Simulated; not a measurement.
# Rb2BN: what a guessed cell relaxes into, part 4 of 4

The task: take a trial cell of Rb2BN to zero force and stress.

DFT PBE, scalar-relativistic, plane waves, PAW. The steps go on from the part before.

### 6 Full relaxation

The end of the coarse run is made exact in the group found at a tolerance of 0.06 Å and reduced to its primitive cell.

input.yaml

```yaml
crystal:
  lattice:
    - [2.9960296872, 0.0, 0.0]
    - [-1.4980148436, 2.5946378196, 0.0]
    - [0.0, 0.0, 9.6770260254]
  atoms:
    - { symbol: Rb, position: [0.3333333333, 0.6666666667, 0.9033258598] }
    - { symbol: Rb, position: [0.6666666667, 0.3333333333, 0.4467536796] }
    - { symbol: B, position: [0.6666666667, 0.3333333333, 0.1514770137] }
    - { symbol: "N", position: [0.0, 0.0, 0.1760418269] }
basis:
  ecutwfc: 420
kpoints:
  mp_grid: { grid: [18, 18, 6] }
hamiltonian:
  xc: pbe
scf:
  occupations: { method: gaussian, width: 0.1 }
output:
  forces: true
  stress: true
  eigenvalues: true
relax:
  adjacent_minimum: "off"
  f_tol: 0.01
  max_steps: 80
  cell: { stress_tol: 0.05 }
```

Command:

```console
$ dft run input.yaml --threads 1 --pin off --max-ram 2560MiB --backend cpu --events-out ev --progress --plain --runs-dir out
```

The log of the run:

```text
Warning: RAYON_NUM_THREADS=1 ignored (pool sized by the plan → 1); use --threads N
Engine: dft, aarch64-unknown-linux-gnu
Pseudopotentials: kind: paw
Pseudopotential: Rb, paw, valence charge 9, recommended cutoff 420 eV (normal), Rb.paw
Pseudopotential: B, paw, valence charge 3, recommended cutoff 420 eV (normal), B.paw
Pseudopotential: N, paw, valence charge 5, recommended cutoff 420 eV (normal), N.paw
Functional definition: PBE
  parameter kappa = 0.804
  parameter beta = 0.06672455060314922
  exchange = pbe_x(kappa = kappa, mu = beta*pi^2/3)
  correlation = pbe_c(beta = beta)
Crystal: 4 atoms, lattice volume = 75.225 Å³
Basis set: ecut = 420 eV, 1401 PW (Γ), exchange–correlation on 48×48×144 points (8 copies of the dense FFT grid, shifted against one another)
Bands: 17, of which v1, the nominal top of the filled ones, is band 13 counted from 1 (12 counted from 0)
Symmetry: 6 space group operations
Space group: P3m1 (ITA 156), of the structure as read, at distance tolerance 4.2e-5 Å
k-points: 202 of 1944 (time reversal used)
Non-local potential: Rb, projectors of the file, l = 0: 3, l = 1: 2, l = 2: 2
Non-local potential: B, projectors of the file, l = 0: 2, l = 1: 2, l = 2: 1
Non-local potential: N, projectors of the file, l = 0: 2, l = 1: 2, l = 2: 1
PAW form: soft (Blöchl's): semilocal exchange-correlation on the pseudo side does not see the compensation charge
PAW one-centre angular grid: Rb, 110 points (default); XC on 64 Gauss nodes
PAW one-centre angular grid: B, 110 points (default); XC on 64 Gauss nodes
PAW one-centre angular grid: N, 110 points (default); XC on 64 Gauss nodes
Initial density: superposition of atomic densities (neutral atoms: chi_scale 0, normalization atom), corrected by the library's trained network
Initial wavefunctions: pseudopotential atomic-orbital guess
Functional: x = pbe(κ = 0.804, μ = 0.2195149727645171), c = pbe(β = 0.06672455060314922)
SCF iter   1: F=—  HF=-7072.436731 eV  |F-HF|=—  |Δ(HF+E_count)|=         —  Δρ=5.01e-2  dr2=1.73e1  ethr=1.77e-3  ⟨swp⟩=6.4  Hψ=21503  notcnv=0
preconditioner: auto → none  [metal: Δε(μ)=0.023 eV  Ē_g=13.055 eV  σ=0.100 eV  W_gap=0.13  n_scr=6 (ndim 8)  ℏωp=20.1 eV  f_vac=0.000  D(μ)=0.50/eV (n_scr^D=2)  sad-step TF]
SCF iter   2: F=—  HF=-7071.942767 eV  |F-HF|=—  |Δ(HF+E_count)|=   4.94e-1  Δρ=3.96e-2  dr2=1.22e1  ethr=1.77e-3  ⟨swp⟩=2.5  Hψ=6375  notcnv=0
SCF iter   3: F=—  HF=-7071.160747 eV  |F-HF|=—  |Δ(HF+E_count)|=   7.82e-1  Δρ=2.66e-2  dr2=3.15e0  ethr=1.77e-3  ⟨swp⟩=5.0  Hψ=11947  notcnv=0
SCF iter   4: F=—  HF=-7071.010915 eV  |F-HF|=—  |Δ(HF+E_count)|=   1.50e-1  Δρ=1.33e-2  dr2=1.04e0  ethr=1.77e-3  ⟨swp⟩=3.4  Hψ=7132  notcnv=0
SCF iter   5: F=—  HF=-7070.897696 eV  |F-HF|=—  |Δ(HF+E_count)|=   1.13e-1  Δρ=6.68e-3  dr2=7.80e-2  ethr=1.77e-3  ⟨swp⟩=3.0  Hψ=5953  notcnv=0
SCF iter   6: F=—  HF=-7070.888431 eV  |F-HF|=—  |Δ(HF+E_count)|=   9.26e-3  Δρ=3.12e-3  dr2=9.02e-3  ethr=3.00e-4  ⟨swp⟩=1.4  Hψ=4202  notcnv=0
SCF iter   7: F=—  HF=-7070.887454 eV  |F-HF|=—  |Δ(HF+E_count)|=   9.77e-4  Δρ=7.69e-4  dr2=1.46e-3  ethr=3.47e-5  ⟨swp⟩=2.0  Hψ=4268  notcnv=0
SCF iter   8: F=—  HF=-7070.887311 eV  |F-HF|=—  |Δ(HF+E_count)|=   1.43e-4  Δρ=3.27e-4  dr2=3.32e-4  ethr=5.62e-6  ⟨swp⟩=1.5  Hψ=3566  notcnv=0
SCF iter   9: F=—  HF=-7070.887296 eV  |F-HF|=—  |Δ(HF+E_count)|=   1.51e-5  Δρ=7.98e-5  dr2=9.98e-6  ethr=1.28e-6  ⟨swp⟩=1.3  Hψ=3498  notcnv=0
SCF iter  10: F=—  HF=-7070.887297 eV  |F-HF|=—  |Δ(HF+E_count)|=   1.06e-6  Δρ=2.54e-5  dr2=6.43e-7  ethr=3.84e-8  ⟨swp⟩=2.2  Hψ=5325  notcnv=0
SCF iter  11: F=-7070.887297 eV  HF=-7070.887297 eV  |F-HF|=1.16e-8  |Δ(HF+E_count)|=   4.84e-8  Δρ=7.22e-6  dr2=3.59e-8  ethr=3.85e-10  ⟨swp⟩=7.4  Hψ=20979  notcnv=0
SCF 1 converged in 11 iterations: F = -7070.887297 eV  dr2 = 3.59e-8
relax step   1: F+E_penalty+E_count = -7070.88729681 eV  Δ(F+E_penalty+E_count) = +0.000e0 eV  max|allowed force component| = 3.768e-2 eV/Å  Δτ_max = 0.0000 Å  P = +0.343 GPa  Ω = 75.225 Å³  (11 SCF iters, dr2 threshold 1.00e-7 eV, accepted)
Crystal: 4 atoms, lattice volume = 75.130 Å³
Initial density: handed on by an earlier stage of this run
Initial wavefunctions: those handed on with the density
iter 1 solved again at ethr=4.85e-4 eV; its pass at ethr=3.10e-3 eV (dr2=1.26e-1 eV) is discarded
SCF iter   1: F=—  HF=-7070.899250 eV  |F-HF|=—  |Δ(HF+E_count)|=         —  Δρ=4.41e-3  dr2=1.40e-1  ethr=4.85e-4  ⟨swp⟩=1.0  Hψ=20421  notcnv=0
eigensolver tolerance schedule calibrated: the retry pair's looser diagonalisation under-reported the residual by θ = 0.10 (0.12/decade); ethr = c·dr2/N_el runs at the constant in force after the calibration composes with the one it found (an armed cap, an earlier calibration), c = 6.4e-2
preconditioner: auto → none  [metal: Δε(μ)=0.014 eV  Ē_g=12.628 eV  σ=0.100 eV  W_gap=0.08  n_scr=6 (ndim 8)  ℏωp=20.1 eV  f_vac=0.000  D(μ)=1.62/eV (n_scr^D=6)]
SCF iter   2: F=—  HF=-7070.916412 eV  |F-HF|=—  |Δ(HF+E_count)|=   1.72e-2  Δρ=5.92e-3  dr2=2.93e-1  ethr=3.46e-4  ⟨swp⟩=2.4  Hψ=6418  notcnv=0
SCF iter   3: F=—  HF=-7070.890219 eV  |F-HF|=—  |Δ(HF+E_count)|=   2.62e-2  Δρ=2.32e-3  dr2=4.08e-2  ethr=3.46e-4  ⟨swp⟩=1.2  Hψ=4402  notcnv=0
SCF iter   4: F=—  HF=-7070.886017 eV  |F-HF|=—  |Δ(HF+E_count)|=   4.20e-3  Δρ=3.58e-4  dr2=6.19e-4  ethr=1.01e-4  ⟨swp⟩=2.7  Hψ=4966  notcnv=0
SCF iter   5: F=—  HF=-7070.886094 eV  |F-HF|=—  |Δ(HF+E_count)|=   7.71e-5  Δρ=4.22e-4  dr2=1.60e-3  ethr=1.53e-6  ⟨swp⟩=2.0  Hψ=4771  notcnv=0
SCF iter   6: F=—  HF=-7070.885956 eV  |F-HF|=—  |Δ(HF+E_count)|=   1.37e-4  Δρ=1.11e-4  dr2=4.86e-6  ethr=1.53e-6  ⟨swp⟩=2.0  Hψ=3807  notcnv=0
SCF iter   7: F=—  HF=-7070.885959 eV  |F-HF|=—  |Δ(HF+E_count)|=   2.98e-6  Δρ=3.35e-5  dr2=9.86e-7  ethr=1.20e-8  ⟨swp⟩=2.0  Hψ=5508  notcnv=0
SCF iter   8: F=-7070.885959 eV  HF=-7070.885959 eV  |F-HF|=7.59e-9  |Δ(HF+E_count)|=   1.46e-8  Δρ=9.54e-6  dr2=5.18e-8  ethr=9.87e-10  ⟨swp⟩=7.0  Hψ=18070  notcnv=0
SCF 2 converged in 8 iterations: F = -7070.885959 eV  dr2 = 5.18e-8
relax step   2: F+E_penalty+E_count = -7070.88595939 eV  Δ(F+E_penalty+E_count) = +1.337e-3 eV  max|allowed force component| = 1.079e-1 eV/Å  Δτ_max = 0.0429 Å  P = +0.002 GPa  Ω = 75.130 Å³  energy of the carried Pulay correction = +9.717e-5 eV  (8 SCF iters, dr2 threshold 4.00e-7 eV, rejected (line search))
Crystal: 4 atoms, lattice volume = 75.439 Å³
Basis set: ecut = 420 eV, 1425 PW (Γ), exchange–correlation on 48×48×144 points (8 copies of the dense FFT grid, shifted against one another)
iter 1 solved again at ethr=4.77e-4 eV; its pass at ethr=3.10e-3 eV (dr2=1.24e-1 eV) is discarded
SCF iter   1: F=—  HF=-7070.898411 eV  |F-HF|=—  |Δ(HF+E_count)|=         —  Δρ=3.89e-3  dr2=1.16e-1  ethr=4.77e-4  ⟨swp⟩=1.0  Hψ=20163  notcnv=0
preconditioner: auto → none  [metal: Δε(μ)=0.009 eV  Ē_g=12.697 eV  σ=0.100 eV  W_gap=0.05  n_scr=6 (ndim 8)  ℏωp=20.1 eV  f_vac=0.000  D(μ)=1.89/eV (n_scr^D=6)]
SCF iter   2: F=—  HF=-7070.912925 eV  |F-HF|=—  |Δ(HF+E_count)|=   1.45e-2  Δρ=5.26e-3  dr2=2.29e-1  ethr=4.46e-4  ⟨swp⟩=2.5  Hψ=6311  notcnv=0
SCF iter   3: F=—  HF=-7070.891686 eV  |F-HF|=—  |Δ(HF+E_count)|=   2.12e-2  Δρ=2.09e-3  dr2=3.35e-2  ethr=4.46e-4  ⟨swp⟩=1.0  Hψ=4348  notcnv=0
SCF iter   4: F=—  HF=-7070.888355 eV  |F-HF|=—  |Δ(HF+E_count)|=   3.33e-3  Δρ=7.42e-4  dr2=5.58e-3  ethr=1.29e-4  ⟨swp⟩=1.8  Hψ=3660  notcnv=0
SCF iter   5: F=—  HF=-7070.887909 eV  |F-HF|=—  |Δ(HF+E_count)|=   4.47e-4  Δρ=2.41e-4  dr2=2.27e-4  ethr=2.15e-5  ⟨swp⟩=1.6  Hψ=3594  notcnv=0
SCF iter   6: F=—  HF=-7070.887892 eV  |F-HF|=—  |Δ(HF+E_count)|=   1.71e-5  Δρ=1.21e-4  dr2=5.91e-6  ethr=8.74e-7  ⟨swp⟩=1.7  Hψ=3577  notcnv=0
SCF iter   7: F=—  HF=-7070.887888 eV  |F-HF|=—  |Δ(HF+E_count)|=   3.02e-6  Δρ=3.20e-5  dr2=4.16e-6  ethr=2.27e-8  ⟨swp⟩=2.2  Hψ=5597  notcnv=0
SCF iter   8: F=—  HF=-7070.887888 eV  |F-HF|=—  |Δ(HF+E_count)|=   5.89e-8  Δρ=1.01e-5  dr2=1.50e-7  ethr=1.60e-8  ⟨swp⟩=1.7  Hψ=4316  notcnv=0
SCF iter   9: F=—  HF=-7070.887890 eV  |F-HF|=—  |Δ(HF+E_count)|=   1.08e-6  Δρ=3.27e-6  dr2=1.15e-8  ethr=5.78e-10  ⟨swp⟩=2.2  Hψ=5271  notcnv=0
SCF iter  10: F=—  HF=-7070.887890 eV  |F-HF|=—  |Δ(HF+E_count)|=   1.70e-9  Δρ=8.08e-7  dr2=4.71e-10  ethr=4.41e-11  ⟨swp⟩=2.0  Hψ=5294  notcnv=0
SCF iter  11: F=-7070.887890 eV  HF=-7070.887890 eV  |F-HF|=9.09e-13  |Δ(HF+E_count)|=  5.55e-11  Δρ=1.34e-7  dr2=9.23e-12  ethr=1.00e-12  ⟨swp⟩=3.9  Hψ=15925  notcnv=0
SCF 3 converged in 11 iterations: F = -7070.887890 eV  dr2 = 9.23e-12
relax step   3: F+E_penalty+E_count = -7070.88788950 eV  Δ(F+E_penalty+E_count) = -5.927e-4 eV  max|allowed force component| = 3.015e-2 eV/Å  Δτ_max = 0.0115 Å  P = +0.059 GPa  Ω = 75.439 Å³  energy of the carried Pulay correction = -2.167e-4 eV  (11 SCF iters, accepted)
Crystal: 4 atoms, lattice volume = 75.487 Å³
iter 1 solved again at ethr=8.63e-5 eV; its pass at ethr=3.10e-3 eV (dr2=2.24e-2 eV) is discarded
SCF iter   1: F=—  HF=-7070.889200 eV  |F-HF|=—  |Δ(HF+E_count)|=         —  Δρ=1.77e-3  dr2=2.26e-2  ethr=8.63e-5  ⟨swp⟩=1.0  Hψ=18660  notcnv=0
preconditioner: auto → none  [metal: Δε(μ)=0.007 eV  Ē_g=12.654 eV  σ=0.100 eV  W_gap=0.04  n_scr=6 (ndim 8)  ℏωp=20.0 eV  f_vac=0.000  D(μ)=1.78/eV (n_scr^D=6)]
SCF iter   2: F=—  HF=-7070.901753 eV  |F-HF|=—  |Δ(HF+E_count)|=   1.26e-2  Δρ=4.11e-3  dr2=1.75e-1  ethr=8.63e-5  ⟨swp⟩=2.1  Hψ=5302  notcnv=0  recentre
SCF iter   3: F=—  HF=-7070.887491 eV  |F-HF|=—  |Δ(HF+E_count)|=   1.43e-2  Δρ=5.94e-4  dr2=1.46e-3  ethr=8.63e-5  ⟨swp⟩=1.9  Hψ=4447  notcnv=0
SCF iter   4: F=—  HF=-7070.887359 eV  |F-HF|=—  |Δ(HF+E_count)|=   1.32e-4  Δρ=3.19e-4  dr2=9.31e-5  ethr=5.62e-6  ⟨swp⟩=1.3  Hψ=4212  notcnv=0
SCF iter   5: F=—  HF=-7070.887360 eV  |F-HF|=—  |Δ(HF+E_count)|=   4.83e-7  Δρ=1.03e-4  dr2=1.07e-5  ethr=3.58e-7  ⟨swp⟩=2.4  Hψ=4909  notcnv=0
SCF iter   6: F=—  HF=-7070.887359 eV  |F-HF|=—  |Δ(HF+E_count)|=   1.19e-6  Δρ=5.41e-5  dr2=1.01e-6  ethr=4.12e-8  ⟨swp⟩=1.6  Hψ=3594  notcnv=0
SCF iter   7: F=-7070.887359 eV  HF=-7070.887359 eV  |F-HF|=1.20e-8  |Δ(HF+E_count)|=   4.81e-7  Δρ=8.10e-6  dr2=4.57e-8  ethr=2.19e-10  ⟨swp⟩=3.9  Hψ=16998  notcnv=0
SCF 4 converged in 7 iterations: F = -7070.887359 eV  dr2 = 4.57e-8
relax step   4: F+E_penalty+E_count = -7070.88735913 eV  Δ(F+E_penalty+E_count) = +5.304e-4 eV  max|allowed force component| = 1.095e-1 eV/Å  Δτ_max = 0.0108 Å  P = +0.042 GPa  Ω = 75.487 Å³  energy of the carried Pulay correction = -2.656e-4 eV  (7 SCF iters, dr2 threshold 5.68e-8 eV, rejected (line search))
Crystal: 4 atoms, lattice volume = 75.551 Å³
iter 1 solved again at ethr=1.90e-5 eV; its pass at ethr=3.10e-3 eV (dr2=4.94e-3 eV) is discarded
SCF iter   1: F=—  HF=-7070.888364 eV  |F-HF|=—  |Δ(HF+E_count)|=         —  Δρ=8.55e-4  dr2=4.95e-3  ethr=1.90e-5  ⟨swp⟩=1.0  Hψ=18563  notcnv=0
preconditioner: auto → none  [metal: Δε(μ)=0.019 eV  Ē_g=12.639 eV  σ=0.100 eV  W_gap=0.11  n_scr=6 (ndim 8)  ℏωp=20.0 eV  f_vac=0.000  D(μ)=1.92/eV (n_scr^D=6)]
SCF iter   2: F=—  HF=-7070.892050 eV  |F-HF|=—  |Δ(HF+E_count)|=   3.69e-3  Δρ=2.04e-3  dr2=4.63e-2  ethr=1.90e-5  ⟨swp⟩=2.0  Hψ=4240  notcnv=0  recentre
SCF iter   3: F=—  HF=-7070.887960 eV  |F-HF|=—  |Δ(HF+E_count)|=   4.09e-3  Δρ=3.12e-4  dr2=1.48e-4  ethr=1.90e-5  ⟨swp⟩=2.0  Hψ=4119  notcnv=0
SCF iter   4: F=—  HF=-7070.887948 eV  |F-HF|=—  |Δ(HF+E_count)|=   1.25e-5  Δρ=1.64e-4  dr2=3.41e-5  ethr=5.71e-7  ⟨swp⟩=2.4  Hψ=4877  notcnv=0
SCF iter   5: F=—  HF=-7070.887947 eV  |F-HF|=—  |Δ(HF+E_count)|=   1.00e-6  Δρ=5.91e-5  dr2=2.42e-6  ethr=1.31e-7  ⟨swp⟩=1.8  Hψ=3600  notcnv=0
SCF iter   6: F=—  HF=-7070.887948 eV  |F-HF|=—  |Δ(HF+E_count)|=   6.21e-7  Δρ=1.78e-5  dr2=3.38e-7  ethr=9.31e-9  ⟨swp⟩=1.8  Hψ=3867  notcnv=0
SCF iter   7: F=—  HF=-7070.887948 eV  |F-HF|=—  |Δ(HF+E_count)|=   3.24e-8  Δρ=5.11e-6  dr2=1.01e-8  ethr=1.30e-9  ⟨swp⟩=1.6  Hψ=3560  notcnv=0
SCF iter   8: F=—  HF=-7070.887948 eV  |F-HF|=—  |Δ(HF+E_count)|=   5.30e-9  Δρ=1.64e-6  dr2=2.86e-9  ethr=3.87e-11  ⟨swp⟩=2.8  Hψ=5795  notcnv=0
SCF iter   9: F=—  HF=-7070.887948 eV  |F-HF|=—  |Δ(HF+E_count)|=  3.47e-10  Δρ=4.59e-7  dr2=2.51e-10  ethr=1.10e-11  ⟨swp⟩=2.0  Hψ=3727  notcnv=0
SCF iter  10: F=-7070.887948 eV  HF=-7070.887948 eV  |F-HF|=0.00e0  |Δ(HF+E_count)|=  1.27e-11  Δρ=1.18e-7  dr2=6.04e-12  ethr=1.00e-12  ⟨swp⟩=5.0  Hψ=13772  notcnv=0
SCF 5 converged in 10 iterations: F = -7070.887948 eV  dr2 = 6.04e-12
relax step   5: F+E_penalty+E_count = -7070.88794761 eV  Δ(F+E_penalty+E_count) = -5.811e-5 eV  max|allowed force component| = 4.847e-3 eV/Å  Δτ_max = 0.0036 Å  P = -0.016 GPa  Ω = 75.551 Å³  energy of the carried Pulay correction = -3.305e-4 eV  (10 SCF iters, accepted)
Initial wavefunctions: pseudopotential atomic-orbital guess (no wavefunctions were taken with the density)
iter 1 solved again at ethr=7.07e-7 eV; its pass at ethr=3.10e-3 eV (dr2=1.84e-4 eV) is discarded
SCF iter   1: F=—  HF=-7070.888277 eV  |F-HF|=—  |Δ(HF+E_count)|=         —  Δρ=1.80e-5  dr2=2.75e-8  ethr=7.07e-7  ⟨swp⟩=3.3  Hψ=32055  notcnv=0
eigensolver tolerance schedule: the retry pair's looser diagonalisation over-reported the residual by 6686.66 of it (diagonalisation noise at an unbounded share of the residual, at the tolerance the schedule requests for it); recorded, not acted on — ethr = c·dr2/N_el stays at c = 1.0e-1
preconditioner: auto → none  [metal: Δε(μ)=0.017 eV  Ē_g=12.642 eV  σ=0.100 eV  W_gap=0.10  n_scr=6 (ndim 8)  ℏωp=20.0 eV  f_vac=0.000  D(μ)=1.88/eV (n_scr^D=6)]
SCF iter   2: F=—  HF=-7070.888275 eV  |F-HF|=—  |Δ(HF+E_count)|=   1.21e-6  Δρ=9.02e-6  dr2=1.25e-8  ethr=1.06e-10  ⟨swp⟩=3.1  Hψ=8435  notcnv=0
SCF iter   3: F=—  HF=-7070.888275 eV  |F-HF|=—  |Δ(HF+E_count)|=   9.74e-8  Δρ=4.78e-6  dr2=1.42e-7  ethr=4.80e-11  ⟨swp⟩=2.0  Hψ=5051  notcnv=0  recentre
SCF iter   4: F=—  HF=-7070.888275 eV  |F-HF|=—  |Δ(HF+E_count)|=   1.45e-9  Δρ=1.31e-6  dr2=1.67e-9  ethr=4.80e-11  ⟨swp⟩=2.0  Hψ=4196  notcnv=0
SCF iter   5: F=—  HF=-7070.888275 eV  |F-HF|=—  |Δ(HF+E_count)|=   1.32e-9  Δρ=3.06e-7  dr2=1.03e-10  ethr=6.42e-12  ⟨swp⟩=2.0  Hψ=4295  notcnv=0
SCF iter   6: F=—  HF=-7070.888275 eV  |F-HF|=—  |Δ(HF+E_count)|=  3.46e-11  Δρ=1.69e-7  dr2=7.54e-11  ethr=1.00e-12  ⟨swp⟩=5.3  Hψ=14303  notcnv=0
SCF iter   7: F=-7070.888275 eV  HF=-7070.888275 eV  |F-HF|=4.55e-12  |Δ(HF+E_count)|=  2.73e-12  Δρ=8.98e-8  dr2=8.23e-12  ethr=1.00e-12  ⟨swp⟩=3.0  Hψ=12193  notcnv=0
SCF 6 converged in 7 iterations: F = -7070.888275 eV  dr2 = 8.23e-12
relax step   6: F+E_penalty+E_count = -7070.88827545 eV  Δ(F+E_penalty+E_count) = -3.278e-4 eV  max|allowed force component| = 4.844e-3 eV/Å  Δτ_max = 0.0000 Å  P = -0.009 GPa  Ω = 75.551 Å³  stress off target by 2.45e-2 GPa  SCF on the basis re-selected at this cell (its energy is not comparable with the rows above)  (7 SCF iters)
basis re-selected at this cell: Δ(F+E_penalty+E_count) = -3.278e-4 eV, ΔP = +0.006 GPa vs the last step (what re-selecting the basis moved, of the pressure what is left beyond the Pulay correction that the steps carried, after the strain that the cell walked since its last selection, with what the two solves' SCF thresholds leave and, on support functions, any second-order correction that the steps lacked; it is no measure of the basis error at this ecutwfc). This SCF's stress stands 2.45e-2 GPa from its target on what of the cell is left free (relax.cell.stress_tol is 5.00e-2 GPa) and its largest allowed force component is 4.84e-3 eV/Å (relax.f_tol is 1.00e-2 eV/Å): within both
SCF converged after 7 iterations
Free energy (F): -7070.888275 eV
Harris-Foulkes:  -7070.888275 eV  (|F-HF|=4.55e-12)
Internal energy: -7070.878872 eV  (E = F + TS)
E sigma→0 (E₀):  -7070.883574 eV
Entropy (-TS):   -0.009404 eV (-2.351 meV/atom)
Fermi energy:    9.918659 eV
--- Per-component energies (eV) ---
  E_band       = -100.327739
  E_kinetic    = 563.226011
  E_local      = -1436.828860  (includes V_loc(G=0)·N_el)
  E_nonlocal   = 402.062417
  E_hartree    = 427.244282
  E_xc         = -353.711843
  E_vxc        = -389.199022  (∫ρ·V_xc dr)
  E_paw        = -5440.670579  (= ΣΔE_a)
  E_vpaw       = -94.076890  (= ΣTr[D̂ρ^β])
  E_aug_tail   = 0.000087  (compensation charges beyond the density's cutoff)
  E_ewald      = -1232.200387
  E_smearing   = -0.009404  (= −TS)
  E_closure    = 0.000000  (closes the sum)
  Σ components = -7070.888275   (vs F -7070.888275, Δ=0.00e0)
--- Forces (eV/Å), atoms counted from 1 ---
  atom   1  Rb     0.00000000     0.00000000    -0.00106628
  atom   2  Rb     0.00000000     0.00000000    -0.00484496
  atom   3  B      0.00000000    -0.00000000     0.00279053
  atom   4  N      0.00000000     0.00000000     0.00311845
  max |Σ_I F_I| component: 2.26e-6 eV/Å
--- Stress (GPa, compression-positive) ---
       -0.001456       0.000000       0.000000
        0.000000      -0.001456       0.000000
        0.000000       0.000000      -0.024541
  P = ⅓ Tr σ = -0.0092 GPa (-0.092 kbar)
--- Band table (eV; the first three rows and the last of 202) ---
  k-point 0: bands = ["-20.9162", "-20.1979", "-7.9242", "-4.6737", "-3.9922", "-2.5417", "-2.5417", "-1.8154", "-1.8154", "3.9513", "5.7876", "5.7876", "8.2024", "10.2838", "10.8570", "11.1284", "13.5568"]
  k-point 1: bands = ["-20.9162", "-20.1979", "-7.9233", "-4.6913", "-3.9722", "-2.5417", "-2.5417", "-1.8154", "-1.8154", "3.9264", "5.7877", "5.7877", "8.3136", "10.2265", "10.6709", "11.2475", "13.6244"]
  k-point 2: bands = ["-20.9162", "-20.1979", "-7.9216", "-4.7238", "-3.9347", "-2.5417", "-2.5417", "-1.8154", "-1.8154", "3.8772", "5.7876", "5.7876", "8.5838", "9.9880", "10.5110", "11.3518", "13.7635"]
  k-point 201: bands = ["-19.8330", "-19.1093", "-6.0166", "-5.6809", "-5.5226", "-4.9977", "-4.8589", "-3.6934", "-2.9914", "0.9742", "2.0690", "6.1993", "9.1049", "11.9281", "12.2159", "13.0191", "13.0601"]
--- Relaxed structure (5 steps of the walk, 3 accepted, 1 SCFs on fresh bases) ---
  F+E_penalty+E_count = -7070.88827545 eV   max|allowed force component| = 4.844e-3 eV/Å   (the final SCF, on the basis selected at the relaxed cell)
  cell:  # Å, volume = 75.5511 Å³
    - [3.0047889329818123, 3.241572116718398e-19, 4.675505072038025e-19]
    - [-1.5023944664909061, 2.602223548972586, -2.3377525360190187e-19]
    - [1.5101647509491824e-18, -7.063947380026515e-33, 9.662336454475732]
  atoms:
    - { symbol: Rb, position: [0.3333333333333334, 0.666666666666667, 0.9022794149547898] }
    - { symbol: Rb, position: [0.6666666666666669, 0.3333333333333334, 0.4471996168799026] }
    - { symbol: B, position: [0.6666666666666669, 0.3333333333333334, 0.15133730909572785] }
    - { symbol: N, position: [-3.211606740437382e-17, -1.8503717076008893e-17, 0.17678203906958015] }
```

It took 6.2 min on 1 thread of Arm Neoverse N1, shared host; peak memory 0.57 GiB.

Relaxation path:

| step | E - E(step 1) (eV/cell) | largest force component (eV/Å) | pressure (GPa) | volume (Å³) |
| --- | --- | --- | --- | --- |
| 1 | 0.0000 | 0.0377 | 0.34 | 75.23 |
| 2 | 0.0013 | 0.1079 | 0.00 | 75.13 |
| 3 | -0.0006 | 0.0302 | 0.06 | 75.44 |
| 4 | -0.0001 | 0.1095 | 0.04 | 75.49 |
| 5 | -0.0007 | 0.0048 | -0.02 | 75.55 |
| 6 | -0.0010 | 0.0048 | -0.01 | 75.55 |

Step 1 is the start. Step 6 repeats the geometry before it on a plane-wave basis chosen anew for that cell, so its energy need not be comparable with the rows above. Steps 2, 4 were tried and not accepted.

|  | before | after | change |
| --- | --- | --- | --- |
| a (Å) | 2.996 | 3.005 | +0.3 % |
| b (Å) | 2.996 | 3.005 | +0.3 % |
| c (Å) | 9.677 | 9.662 | -0.2 % |
| volume (Å³/atom) | 18.81 | 18.89 | +0.4 % |
| shortest distance (Å) | 1.746 | 1.752 | +0.4 % |
| space group (0.01 Å) | P3m1 | P3m1 | same |

Forces and stress were held to the start's 6 operations: a distortion of lower symmetry was not tested.

### 7 Summary of results

This closing draws on all 4 parts. Changes of volume or cell count from the first structure of part 1.

```
                                                              quantity                                                                       value
                                symmetry at the end (tolerance 0.05 Å)                                                  space group P3m1 (No. 156)
                                                     conventional cell  a = 3.005 Å, b = 3.005 Å, c = 9.662 Å, α = 90.00°, β = 90.00°, γ = 120.00°
                                                                volume                                                               18.89 Å³/atom
energy over the elements (uncorrected; H, N, O, F and Cl as molecules)                                                               +0.94 eV/atom
                                                       gap on the mesh                                                                none (metal)
```

**Reading.** The space group P3m1 (No. 156) is kept, and the volume per atom shrinks by 19.7 % from the first guess. With a positive formation energy it can't be a ground state. No finished test with a distortion of lower symmetry is shown, so the end may be a saddle point. Some metallic runs here have no spin polarisation while others do; where cell and settings agree, the difference is what magnetism gains. Other magnetic orders were not searched.
